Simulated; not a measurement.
# TaTi: a trial structure relaxed

Aim: relax a trial structure of TaTi and see where it ends.

Program: an electronic-structure code. Level of theory: DFT PBE, scalar-relativistic, plane waves, PAW. These are calculated values, not measurements.

### 1 The structure to begin with

The structure is tetragonal, space group P4/mmm (No. 123). The conventional cell has a = 5.072 Å, b = 5.072 Å, c = 4.327 Å, α = 90.00°, β = 90.00°, γ = 90.00°. Around Ti (site symmetry mmm) lie 2 Ta at 2.16 Å. Ti (site symmetry 4/mmm) has 2 Ta at 2.16 Å as nearest neighbours. Ta (site symmetry mmm) has 2 Ti at 2.16 Å as nearest neighbours. Around Ta (site symmetry 4/mmm) lie 2 Ti at 2.16 Å.

Structure file:

```xyz
6
Lattice="5.0722 0.0000 0.0000 0.0000 5.0722 0.0000 0.0000 0.0000 4.3273" Properties=species:S:1:pos:R:3 pbc="T T T"
Ti    0.0000    2.5361    0.0000
Ti    2.5361    0.0000    0.0000
Ti    2.5361    2.5361    0.0000
Ta    0.0000    2.5361    2.1636
Ta    2.5361    0.0000    2.1636
Ta    2.5361    2.5361    2.1636
```

A structure generator made this guess: random cell by space group and Wyckoff sites (P4/mmm, No. 123). Its size is a rough estimate.

### 2 The guess as it stands, on a coarse mesh

File input.yaml:

```yaml
crystal:
  lattice:
    - [5.07218759, 0.0, 0.0]
    - [0.0, 5.07218759, 0.0]
    - [0.0, 0.0, 4.32726589]
  atoms:
    - { symbol: Ti, position: [0.0, 0.5, 0.0] }
    - { symbol: Ti, position: [0.5, 0.0, 0.0] }
    - { symbol: Ti, position: [0.5, 0.5, 0.0] }
    - { symbol: Ta, position: [0.0, 0.5, 0.5] }
    - { symbol: Ta, position: [0.5, 0.0, 0.5] }
    - { symbol: Ta, position: [0.5, 0.5, 0.5] }
basis:
  ecutwfc: 420
kpoints:
  mp_grid: { grid: [4, 4, 4] }
hamiltonian:
  xc: pbe
scf:
  occupations: { method: gaussian, width: 0.1 }
  lower_state_search: "off"
output:
  forces: true
  stress: true
  eigenvalues: true
```

Launch:

```console
$ dft run input.yaml --threads 1 --pin off --max-ram 2560MiB --backend cpu --events-out ev --progress --plain --runs-dir out
```

The log of the run, cut to the lines that bear on the results:

```text
Warning: RAYON_NUM_THREADS=1 ignored (pool sized by the plan → 1); use --threads N
[...]
Pseudopotentials: kind: paw
Pseudopotential: Ti, paw, valence charge 12, recommended cutoff 420 eV (normal), Ti.paw
Pseudopotential: Ta, paw, valence charge 13, recommended cutoff 420 eV (normal), Ta.paw
Functional definition: PBE
[...]
Crystal: 6 atoms, lattice volume = 111.328 Å³
Basis set: ecut = 420 eV, 2163 PW (Γ), exchange–correlation on 72×72×60 points (8 copies of the dense FFT grid, shifted against one another)
Bands: 45, of which v1, the nominal top of the filled ones, is band 38 counted from 1 (37 counted from 0)
Symmetry: 16 space group operations
Space group: P4/mmm (ITA 123), of the structure as read, at distance tolerance 4.8e-5 Å
[...]
SCF converged after 8 iterations
Free energy (F): -37282.353523 eV
[...]
E sigma→0 (E₀):  -37282.340168 eV
Entropy (-TS):   -0.026711 eV (-4.452 meV/atom)
Fermi energy:    14.840466 eV
[...]
--- Forces (eV/Å), atoms counted from 1 ---
  atom   1  Ti     0.00000000    -0.00000000     0.00000000
  atom   2  Ti     0.00000000     0.00000000     0.00000000
  atom   3  Ti     0.00000000     0.00000000     0.00000000
  atom   4  Ta     0.00000000     0.00000000     0.00000000
  atom   5  Ta    -0.00000000     0.00000000     0.00000000
  atom   6  Ta     0.00000000     0.00000000     0.00000000
[...]
--- Stress (GPa, compression-positive) ---
       18.923920       0.000000       0.000000
        0.000000      18.923920       0.000000
        0.000000       0.000000      87.273468
  P = ⅓ Tr σ = 41.7071 GPa (417.071 kbar)
--- Band table (eV; the first three rows and the last of 18) ---
[...]
```

It took 3.1 s on 1 thread of Intel Xeon 6975P-C (Granite Rapids), shared host; peak memory 0.46 GiB.

Read-out: pressure 41.7 GPa, largest force 0.00 eV/Å, gap on this mesh none (metal). A guess like this is first relaxed loosely on the coarse mesh.

### 3 Rough relaxation on the coarse mesh

input.yaml: that of step 2 with these lines changed.

```diff
@@ -25 +25,6 @@
   eigenvalues: true
+relax:
+  adjacent_minimum: "off"
+  f_tol: 0.04
+  max_steps: 70
+  cell: { stress_tol: 0.4 }
```

Launch:

```console
$ dft run input.yaml --threads 1 --pin off --max-ram 2560MiB --backend cpu --events-out ev --progress --plain --runs-dir out
```

The log of the run:

```text
Warning: RAYON_NUM_THREADS=1 ignored (pool sized by the plan → 1); use --threads N
Engine: dft, x86_64-unknown-linux-gnu
[... 4 set-up lines as earlier in the session ...]
  parameter kappa = 0.804
  parameter beta = 0.06672455060314922
  exchange = pbe_x(kappa = kappa, mu = beta*pi^2/3)
  correlation = pbe_c(beta = beta)
Crystal: 6 atoms, lattice volume = 111.328 Å³
Basis set: ecut = 420 eV, 2163 PW (Γ), exchange–correlation on 72×72×60 points (8 copies of the dense FFT grid, shifted against one another)
Bands: 45, of which v1, the nominal top of the filled ones, is band 38 counted from 1 (37 counted from 0)
[... 2 set-up lines as earlier in the session ...]
k-points: 18 of 64
Non-local potential: Ti, projectors of the file, l = 0: 3, l = 1: 2, l = 2: 3, l = 3: 1
Non-local potential: Ta, projectors of the file, l = 0: 3, l = 1: 2, l = 2: 2, l = 3: 1
PAW form: soft (Blöchl's): semilocal exchange-correlation on the pseudo side does not see the compensation charge
PAW one-centre angular grid: Ti, 590 points (default); XC on 64 Gauss nodes
PAW one-centre angular grid: Ta, 590 points (default); XC on 64 Gauss nodes
Initial density: superposition of atomic densities (neutral atoms: chi_scale 0, normalization atom), corrected by the library's trained network
Initial wavefunctions: pseudopotential atomic-orbital guess
Functional: x = pbe(κ = 0.804, μ = 0.2195149727645171), c = pbe(β = 0.06672455060314922)
SCF iter   1: F=—  HF=-37282.546043 eV  |F-HF|=—  |Δ(HF+E_count)|=         —  Δρ=2.44e-2  dr2=1.13e0  ethr=1.77e-3  ⟨swp⟩=6.8  Hψ=2978  notcnv=0  defer=1
preconditioner: auto → LDOS  [metal: Δε(μ)=0.072 eV  Ē_g=3.570 eV  σ=0.100 eV  W_gap=0.39  n_scr=30 (ndim 8)  ℏωp=18.3 eV  f_vac=0.019  D(μ)=4.38/eV (n_scr^D=30)  β→1.0]
SCF iter   2: F=—  HF=-37282.430688 eV  |F-HF|=—  |Δ(HF+E_count)|=   1.15e-1  Δρ=1.83e-2  dr2=5.63e-1  ethr=1.50e-3  ⟨swp⟩=3.4  Hψ=1491  notcnv=0  defer=39
SCF iter   3: F=—  HF=-37282.355139 eV  |F-HF|=—  |Δ(HF+E_count)|=   7.55e-2  Δρ=2.85e-3  dr2=1.03e-2  ethr=7.51e-4  ⟨swp⟩=2.9  Hψ=1165  notcnv=0  defer=38
SCF iter   4: F=—  HF=-37282.353595 eV  |F-HF|=—  |Δ(HF+E_count)|=   1.54e-3  Δρ=6.52e-4  dr2=3.17e-4  ethr=1.38e-5  ⟨swp⟩=2.2  Hψ=1131  notcnv=0  defer=38
SCF iter   5: F=—  HF=-37282.353624 eV  |F-HF|=—  |Δ(HF+E_count)|=   2.82e-5  Δρ=2.38e-4  dr2=8.31e-5  ethr=4.23e-7  ⟨swp⟩=2.1  Hψ=1364  notcnv=0  defer=38
SCF iter   6: F=—  HF=-37282.353522 eV  |F-HF|=—  |Δ(HF+E_count)|=   1.01e-4  Δρ=6.42e-5  dr2=5.70e-6  ethr=1.11e-7  ⟨swp⟩=2.0  Hψ=972  notcnv=0  defer=39
SCF iter   7: F=—  HF=-37282.353523 eV  |F-HF|=—  |Δ(HF+E_count)|=   8.18e-7  Δρ=1.49e-5  dr2=3.27e-7  ethr=7.60e-9  ⟨swp⟩=2.1  Hψ=1005  notcnv=0  defer=39
SCF iter   8: F=-37282.353523 eV  HF=-37282.353523 eV  |F-HF|=1.48e-8  |Δ(HF+E_count)|=   2.11e-8  Δρ=4.85e-6  dr2=3.65e-8  ethr=1.33e-10  ⟨swp⟩=12.1  Hψ=3401  notcnv=0
SCF 1 converged in 8 iterations: F = -37282.353523 eV  dr2 = 3.65e-8
relax step   1: F+E_penalty+E_count = -37282.35352288 eV  Δ(F+E_penalty+E_count) = +0.000e0 eV  max|allowed force component| = 4.207e-29 eV/Å  Δτ_max = 0.0000 Å  P = +41.707 GPa  Ω = 111.328 Å³  (8 SCF iters, dr2 threshold 1.00e-7 eV, accepted)
Crystal: 6 atoms, lattice volume = 120.405 Å³
Basis set: ecut = 420 eV, 2399 PW (Γ), exchange–correlation on 72×72×60 points (8 copies of the dense FFT grid, shifted against one another)
Initial density: handed on by an earlier stage of this run
Initial wavefunctions: those handed on with the density
iter 1 solved again at ethr=9.20e-4 eV; its pass at ethr=3.10e-3 eV (dr2=6.90e-1 eV) is discarded
SCF iter   1: F=—  HF=-37285.089624 eV  |F-HF|=—  |Δ(HF+E_count)|=         —  Δρ=1.62e-2  dr2=6.99e-1  ethr=9.20e-4  ⟨swp⟩=1.1  Hψ=3904  notcnv=0
preconditioner: auto → LDOS  [metal: Δε(μ)=0.117 eV  Ē_g=3.284 eV  σ=0.100 eV  W_gap=0.50  n_scr=30 (ndim 8)  ℏωp=17.6 eV  f_vac=0.021  D(μ)=5.68/eV (n_scr^D=48)  β→1.0]
SCF iter   2: F=—  HF=-37284.957907 eV  |F-HF|=—  |Δ(HF+E_count)|=   1.32e-1  Δρ=9.56e-3  dr2=1.10e-1  ethr=9.20e-4  ⟨swp⟩=3.3  Hψ=1395  notcnv=0  defer=2
SCF iter   3: F=—  HF=-37284.940968 eV  |F-HF|=—  |Δ(HF+E_count)|=   1.69e-2  Δρ=3.76e-3  dr2=2.52e-2  ethr=1.47e-4  ⟨swp⟩=2.6  Hψ=1528  notcnv=0  defer=27
SCF iter   4: F=—  HF=-37284.937615 eV  |F-HF|=—  |Δ(HF+E_count)|=   3.35e-3  Δρ=7.63e-4  dr2=1.40e-3  ethr=3.37e-5  ⟨swp⟩=2.0  Hψ=993  notcnv=0  defer=27
SCF iter   5: F=—  HF=-37284.937342 eV  |F-HF|=—  |Δ(HF+E_count)|=   2.74e-4  Δρ=1.96e-4  dr2=1.06e-4  ethr=1.86e-6  ⟨swp⟩=2.0  Hψ=997  notcnv=0  defer=27
SCF iter   6: F=—  HF=-37284.937316 eV  |F-HF|=—  |Δ(HF+E_count)|=   2.56e-5  Δρ=7.14e-5  dr2=9.41e-6  ethr=1.41e-7  ⟨swp⟩=2.0  Hψ=1013  notcnv=0  defer=26
SCF iter   7: F=—  HF=-37284.937316 eV  |F-HF|=—  |Δ(HF+E_count)|=   1.22e-8  Δρ=2.54e-5  dr2=1.05e-6  ethr=1.25e-8  ⟨swp⟩=2.0  Hψ=1041  notcnv=0  defer=26
SCF iter   8: F=-37284.937316 eV  HF=-37284.937316 eV  |F-HF|=3.68e-8  |Δ(HF+E_count)|=   1.91e-7  Δρ=7.24e-6  dr2=7.65e-8  ethr=8.00e-10  ⟨swp⟩=10.3  Hψ=3284  notcnv=0
SCF 2 converged in 8 iterations: F = -37284.937316 eV  dr2 = 7.65e-8
relax step   2: F+E_penalty+E_count = -37284.93731611 eV  Δ(F+E_penalty+E_count) = -2.584e0 eV  max|allowed force component| = 1.152e-28 eV/Å  Δτ_max = 0.0000 Å  P = +22.996 GPa  Ω = 120.405 Å³  energy of the carried Pulay correction = -3.744e-3 eV  (8 SCF iters, dr2 threshold 6.00e-7 eV, accepted)
Crystal: 6 atoms, lattice volume = 129.721 Å³
Basis set: ecut = 420 eV, 2535 PW (Γ), exchange–correlation on 72×72×60 points (8 copies of the dense FFT grid, shifted against one another)
iter 1 solved again at ethr=5.68e-4 eV; its pass at ethr=3.10e-3 eV (dr2=4.26e-1 eV) is discarded
SCF iter   1: F=—  HF=-37286.402400 eV  |F-HF|=—  |Δ(HF+E_count)|=         —  Δρ=1.20e-2  dr2=4.35e-1  ethr=5.68e-4  ⟨swp⟩=1.0  Hψ=3801  notcnv=0
preconditioner: auto → LDOS  [metal: Δε(μ)=0.056 eV  Ē_g=3.021 eV  σ=0.100 eV  W_gap=0.30  n_scr=30 (ndim 8)  ℏωp=16.9 eV  f_vac=0.026  D(μ)=6.35/eV (n_scr^D=56)  β→1.0]
SCF iter   2: F=—  HF=-37286.320677 eV  |F-HF|=—  |Δ(HF+E_count)|=   8.17e-2  Δρ=7.04e-3  dr2=6.42e-2  ethr=5.68e-4  ⟨swp⟩=3.2  Hψ=1408  notcnv=0  defer=5
SCF iter   3: F=—  HF=-37286.308163 eV  |F-HF|=—  |Δ(HF+E_count)|=   1.25e-2  Δρ=2.43e-3  dr2=1.29e-2  ethr=8.56e-5  ⟨swp⟩=2.4  Hψ=1603  notcnv=0  defer=13
SCF iter   4: F=—  HF=-37286.306649 eV  |F-HF|=—  |Δ(HF+E_count)|=   1.51e-3  Δρ=5.90e-4  dr2=9.88e-4  ethr=1.72e-5  ⟨swp⟩=2.0  Hψ=999  notcnv=0  defer=14
SCF iter   5: F=—  HF=-37286.306488 eV  |F-HF|=—  |Δ(HF+E_count)|=   1.61e-4  Δρ=1.17e-4  dr2=3.51e-5  ethr=1.32e-6  ⟨swp⟩=2.0  Hψ=974  notcnv=0  defer=14
SCF iter   6: F=—  HF=-37286.306589 eV  |F-HF|=—  |Δ(HF+E_count)|=   1.00e-4  Δρ=4.57e-5  dr2=4.14e-6  ethr=4.68e-8  ⟨swp⟩=2.0  Hψ=1014  notcnv=0  defer=16
SCF iter   7: F=-37286.306589 eV  HF=-37286.306589 eV  |F-HF|=2.61e-7  |Δ(HF+E_count)|=   1.86e-7  Δρ=1.71e-5  dr2=5.00e-7  ethr=8.00e-10  ⟨swp⟩=10.9  Hψ=3953  notcnv=0
SCF 3 converged in 7 iterations: F = -37286.306589 eV  dr2 = 5.00e-7
relax step   3: F+E_penalty+E_count = -37286.30658870 eV  Δ(F+E_penalty+E_count) = -1.369e0 eV  max|allowed force component| = 6.219e-29 eV/Å  Δτ_max = 0.0000 Å  P = +10.036 GPa  Ω = 129.721 Å³  energy of the carried Pulay correction = -7.312e-3 eV  (7 SCF iters, dr2 threshold 6.00e-7 eV, accepted)
[... from here on, the SCF cycles and remarks between the steps are left out ...]
relax step   4: F+E_penalty+E_count = -37286.85777411 eV  Δ(F+E_penalty+E_count) = -5.512e-1 eV  max|allowed force component| = 1.486e-29 eV/Å  Δτ_max = 0.0000 Å  P = +2.991 GPa  Ω = 135.737 Å³  energy of the carried Pulay correction = -9.592e-3 eV  (7 SCF iters, dr2 threshold 6.00e-7 eV, accepted)
relax step   5: F+E_penalty+E_count = -37287.01762180 eV  Δ(F+E_penalty+E_count) = -1.598e-1 eV  max|allowed force component| = 6.311e-29 eV/Å  Δτ_max = 0.0000 Å  P = +1.385 GPa  Ω = 135.049 Å³  energy of the carried Pulay correction = -9.657e-3 eV  (7 SCF iters, dr2 threshold 6.00e-7 eV, accepted)
relax step   6: F+E_penalty+E_count = -37287.02345369 eV  Δ(F+E_penalty+E_count) = -5.832e-3 eV  max|allowed force component| = 1.801e-29 eV/Å  Δτ_max = 0.0000 Å  P = -0.718 GPa  Ω = 138.272 Å³  energy of the carried Pulay correction = -1.071e-2 eV  (6 SCF iters, dr2 threshold 6.00e-7 eV, accepted)
relax step   7: F+E_penalty+E_count = -37287.02637177 eV  Δ(F+E_penalty+E_count) = -2.918e-3 eV  max|allowed force component| = 2.590e-29 eV/Å  Δτ_max = 0.0000 Å  P = +0.008 GPa  Ω = 137.133 Å³  energy of the carried Pulay correction = -1.034e-2 eV  (6 SCF iters, dr2 threshold 6.00e-7 eV, accepted)
relax step   8: F+E_penalty+E_count = -37287.09863692 eV  Δ(F+E_penalty+E_count) = -7.227e-2 eV  max|allowed force component| = 2.643e-29 eV/Å  Δτ_max = 0.0000 Å  P = +0.742 GPa  Ω = 137.133 Å³  stress off target by 1.74e0 GPa  SCF on the basis re-selected at this cell (its energy is not comparable with the rows above)  (8 SCF iters)
relax step   9: F+E_penalty+E_count = -37287.10568219 eV  Δ(F+E_penalty+E_count) = -7.045e-3 eV  max|allowed force component| = 6.416e-29 eV/Å  Δτ_max = 0.0000 Å  P = +0.150 GPa  Ω = 137.819 Å³  energy of the carried Pulay correction = -1.324e-4 eV  (7 SCF iters, dr2 threshold 6.00e-7 eV, accepted)
relax step  10: F+E_penalty+E_count = -37287.10643918 eV  Δ(F+E_penalty+E_count) = -7.570e-4 eV  max|allowed force component| = 2.296e-28 eV/Å  Δτ_max = 0.0000 Å  P = -0.007 GPa  Ω = 137.967 Å³  energy of the carried Pulay correction = -1.620e-4 eV  (6 SCF iters, dr2 threshold 5.30e-7 eV, accepted)
iter 1 solved again at ethr=5.82e-7 eV; its pass at ethr=3.10e-3 eV (dr2=4.36e-4 eV) is discarded
SCF iter   1: F=—  HF=-37287.106486 eV  |F-HF|=—  |Δ(HF+E_count)|=         —  Δρ=9.37e-5  dr2=3.62e-7  ethr=5.82e-7  ⟨swp⟩=4.2  Hψ=5448  notcnv=0
eigensolver tolerance schedule: the retry pair's looser diagonalisation over-reported the residual by 1203.50 of it (diagonalisation noise at 0.29 of the residual, at the tolerance the schedule requests for it); recorded, not acted on — ethr = c·dr2/N_el stays at c = 1.0e-1
preconditioner: auto → Kerker (q_TF=auto, 2.465 Å⁻¹)  [metal: Δε(μ)=0.019 eV  Ē_g=2.762 eV  σ=0.100 eV  W_gap=0.11  n_scr=32 (ndim 8)  ℏωp=16.4 eV  f_vac=0.009  D(μ)=8.30/eV (n_scr^D=80)]
SCF iter   2: F=—  HF=-37287.106560 eV  |F-HF|=—  |Δ(HF+E_count)|=   7.34e-5  Δρ=4.76e-5  dr2=1.22e-7  ethr=4.83e-10  ⟨swp⟩=2.9  Hψ=1270  notcnv=0
SCF iter   3: F=—  HF=-37287.106579 eV  |F-HF|=—  |Δ(HF+E_count)|=   1.90e-5  Δρ=2.37e-6  dr2=1.53e-8  ethr=1.63e-10  ⟨swp⟩=1.1  Hψ=812  notcnv=0
SCF iter   4: F=—  HF=-37287.106579 eV  |F-HF|=—  |Δ(HF+E_count)|=   3.14e-9  Δρ=1.36e-6  dr2=5.87e-9  ethr=2.04e-11  ⟨swp⟩=2.0  Hψ=898  notcnv=0
iter 5 did not close the SCF: its close was put off for the readings that it lacked (scf_convergence_deferred on its scf_iter line)
SCF iter   5: F=-37287.106579 eV  HF=-37287.106579 eV  |F-HF|=1.24e-10  |Δ(HF+E_count)|=   4.28e-9  Δρ=5.28e-7  dr2=3.71e-10  ethr=7.83e-12  ⟨swp⟩=2.0  Hψ=1034  notcnv=0
SCF iter   6: F=-37287.106579 eV  HF=-37287.106579 eV  |F-HF|=2.91e-11  |Δ(HF+E_count)|=  2.91e-11  Δρ=2.30e-7  dr2=7.18e-11  ethr=1.00e-12  ⟨swp⟩=3.1  Hψ=2513  notcnv=0
SCF 11 converged in 6 iterations: F = -37287.106579 eV  dr2 = 7.18e-11
relax step  11: F+E_penalty+E_count = -37287.10657851 eV  Δ(F+E_penalty+E_count) = -1.393e-4 eV  max|allowed force component| = 2.470e-28 eV/Å  Δτ_max = 0.0000 Å  P = -0.009 GPa  Ω = 137.967 Å³  stress off target by 2.51e-2 GPa  SCF on the basis re-selected at this cell (its energy is not comparable with the rows above)  (6 SCF iters)
basis re-selected at this cell: Δ(F+E_penalty+E_count) = -1.393e-4 eV, ΔP = -0.002 GPa vs the last step (what re-selecting the basis moved, of the pressure what is left beyond the Pulay correction that the steps carried, after the strain that the cell walked since its last selection, with what the two solves' SCF thresholds leave and, on support functions, any second-order correction that the steps lacked; it is no measure of the basis error at this ecutwfc). This SCF's stress stands 2.51e-2 GPa from its target on what of the cell is left free (relax.cell.stress_tol is 4.00e-1 GPa) and its largest allowed force component is 2.47e-28 eV/Å (relax.f_tol is 4.00e-2 eV/Å): within both
SCF converged after 6 iterations
Free energy (F): -37287.106579 eV
Harris-Foulkes:  -37287.106579 eV  (|F-HF|=2.91e-11)
Internal energy: -37287.065087 eV  (E = F + TS)
E sigma→0 (E₀):  -37287.085833 eV
Entropy (-TS):   -0.041492 eV (-6.915 meV/atom)
Fermi energy:    11.680632 eV
--- Per-component energies (eV) ---
  E_band       = -1124.142967
  E_kinetic    = 1916.565592
  E_local      = -6233.024841  (includes V_loc(G=0)·N_el)
  E_nonlocal   = 80.515008
  E_hartree    = 2470.159083
  E_xc         = -941.893403
  E_vxc        = -970.226902  (∫ρ·V_xc dr)
  E_paw        = -28337.375303  (= ΣΔE_a)
  E_vpaw       = -858.291221  (= ΣTr[D̂ρ^β])
  E_aug_tail   = 0.000842  (compensation charges beyond the density's cutoff)
  E_ewald      = -6242.012065
  E_smearing   = -0.041492  (= −TS)
  E_closure    = -0.000000  (closes the sum)
  Σ components = -37287.106579   (vs F -37287.106579, Δ=0.00e0)
--- Forces (eV/Å), atoms counted from 1 ---
  atom   1  Ti     0.00000000     0.00000000     0.00000000
  atom   2  Ti     0.00000000    -0.00000000    -0.00000000
  atom   3  Ti     0.00000000     0.00000000    -0.00000000
  atom   4  Ta    -0.00000000     0.00000000     0.00000000
  atom   5  Ta    -0.00000000     0.00000000     0.00000000
  atom   6  Ta    -0.00000000    -0.00000000     0.00000000
  max |Σ_I F_I| component: 8.76e-28 eV/Å
--- Stress (GPa, compression-positive) ---
       -0.025126      -0.000000      -0.000000
       -0.000000      -0.025126      -0.000000
       -0.000000      -0.000000       0.024722
  P = ⅓ Tr σ = -0.0085 GPa (-0.085 kbar)
--- Band table (eV; the first three rows and the last of 18) ---
  k-point 0: bands = ["-56.1986", "-56.1758", "-55.3364", "-45.0447", "-45.0224", "-44.2979", "-23.4499", "-23.4499", "-22.9153", "-22.8527", "-22.7756", "-22.7756", "-22.2024", "-21.5638", "-21.5638", "-21.4146", "-21.4146", "-21.3289", "-21.3289", "-21.0798", "-21.0629", "-20.5026", "-20.3255", "-20.3255", "5.4010", "8.1803", "8.1803", "8.3680", "8.4567", "8.7788", "9.5733", "9.7889", "10.1691", "10.7415", "10.8657", "10.9100", "11.1879", "11.1879", "12.1860", "12.2726", "12.3761", "12.3761", "13.7084", "13.8838", "13.8838"]
  k-point 1: bands = ["-56.1985", "-56.1757", "-55.3363", "-45.0452", "-45.0229", "-44.2984", "-23.4482", "-23.4482", "-22.8184", "-22.7741", "-22.7741", "-22.7585", "-22.1014", "-21.5664", "-21.5664", "-21.4166", "-21.4166", "-21.3275", "-21.3275", "-21.1961", "-21.1765", "-20.6244", "-20.3273", "-20.3273", "5.7739", "8.4677", "8.5251", "8.5251", "8.6080", "8.6132", "9.9806", "10.1779", "10.2047", "10.5478", "10.8621", "11.3973", "11.3973", "11.4535", "11.5524", "11.5524", "11.6647", "12.4740", "13.7455", "13.8889", "13.8889"]
  k-point 2: bands = ["-56.1985", "-56.1756", "-55.3363", "-45.0458", "-45.0235", "-44.2990", "-23.4465", "-23.4465", "-22.7726", "-22.7726", "-22.7058", "-22.6489", "-21.9808", "-21.5690", "-21.5690", "-21.4186", "-21.4186", "-21.3282", "-21.3261", "-21.3261", "-21.3054", "-20.7656", "-20.3292", "-20.3292", "6.2929", "8.0981", "8.5855", "8.7149", "9.1180", "9.1180", "10.0826", "10.3401", "10.4114", "10.4114", "10.7107", "10.9144", "11.2923", "11.8121", "12.0228", "12.5052", "12.5052", "12.5759", "12.6351", "12.6351", "13.5178"]
  k-point 17: bands = ["-56.1776", "-56.1776", "-55.3573", "-45.0262", "-45.0262", "-44.3187", "-22.8211", "-22.8124", "-22.7585", "-22.7452", "-22.6565", "-22.6565", "-22.0965", "-22.0965", "-22.0312", "-21.4519", "-21.4123", "-21.3086", "-21.3086", "-21.2927", "-21.2625", "-20.7822", "-20.6331", "-20.6331", "9.1668", "9.1668", "9.2032", "9.2491", "9.7210", "9.7210", "9.9057", "10.0303", "11.7616", "11.7616", "12.0326", "12.1669", "12.2211", "12.2211", "12.5911", "12.6780", "12.6780", "12.7402", "12.7402", "12.8812", "12.8976"]
--- Relaxed structure (9 steps of the walk, 9 accepted, 2 SCFs on fresh bases) ---
  F+E_penalty+E_count = -37287.10657851 eV   max|allowed force component| = 2.470e-28 eV/Å   (the final SCF, on the basis selected at the relaxed cell)
  cell:  # Å, volume = 137.9667 Å³
    - [5.1274987652170765, 3.93437820350155e-34, 0.0]
    - [3.93437820350155e-34, 5.1274987652170765, 0.0]
    - [0.0, 0.0, 5.247630053439074]
  atoms:
    - { symbol: Ti, position: [1.1516575751659485e-35, 0.5, 0.0] }
    - { symbol: Ti, position: [0.5, 3.986150447985129e-37, 0.0] }
    - { symbol: Ti, position: [0.5, 0.5, 0.0] }
    - { symbol: Ta, position: [2.023975615062232e-36, 0.5, 0.5000000000000001] }
    - { symbol: Ta, position: [0.5, -5.53426004057477e-36, 0.5000000000000001] }
    - { symbol: Ta, position: [0.5, 0.5, 0.5000000000000001] }
```

Wall time 73 s (1 thread of Intel Xeon 6975P-C (Granite Rapids), shared host); peak memory 0.49 GiB.

Relaxation path:

```
step  energy from step 1 (eV/cell)  largest force component (eV/Å)  pressure (GPa)  volume (Å³)
   1                        0.0000                          0.0000           41.71       111.33
   2                       -2.5838                          0.0000           23.00       120.40
   3                       -3.9531                          0.0000           10.04       129.72
   4                       -4.5043                          0.0000            2.99       135.74
   5                       -4.6641                          0.0000            1.39       135.05
   6                       -4.6699                          0.0000           -0.72       138.27
   7                       -4.6728                          0.0000            0.01       137.13
   8                       -4.7451                          0.0000            0.74       137.13
   9                       -4.7522                          0.0000            0.15       137.82
  10                       -4.7529                          0.0000           -0.01       137.97
  11                       -4.7531                          0.0000           -0.01       137.97
```

Step 1 is the start. Steps 8, 11 each repeat the geometry before them on a plane-wave basis chosen anew, so the energy can jump there without any move.

|  | before | after | change |
| --- | --- | --- | --- |
| a (Å) | 5.072 | 5.127 | +1.1 % |
| b (Å) | 5.072 | 5.127 | +1.1 % |
| c (Å) | 4.327 | 5.248 | +21.3 % |
| volume (Å³/atom) | 18.55 | 22.99 | +23.9 % |
| shortest distance (Å) | 2.164 | 2.564 | +18.5 % |
| space group (0.01 Å) | P4/mmm | P4/mmm | same |

Forces and stress were held to the start's 16 operations: a distortion of lower symmetry was not tested.

[end of part 1 of 2]
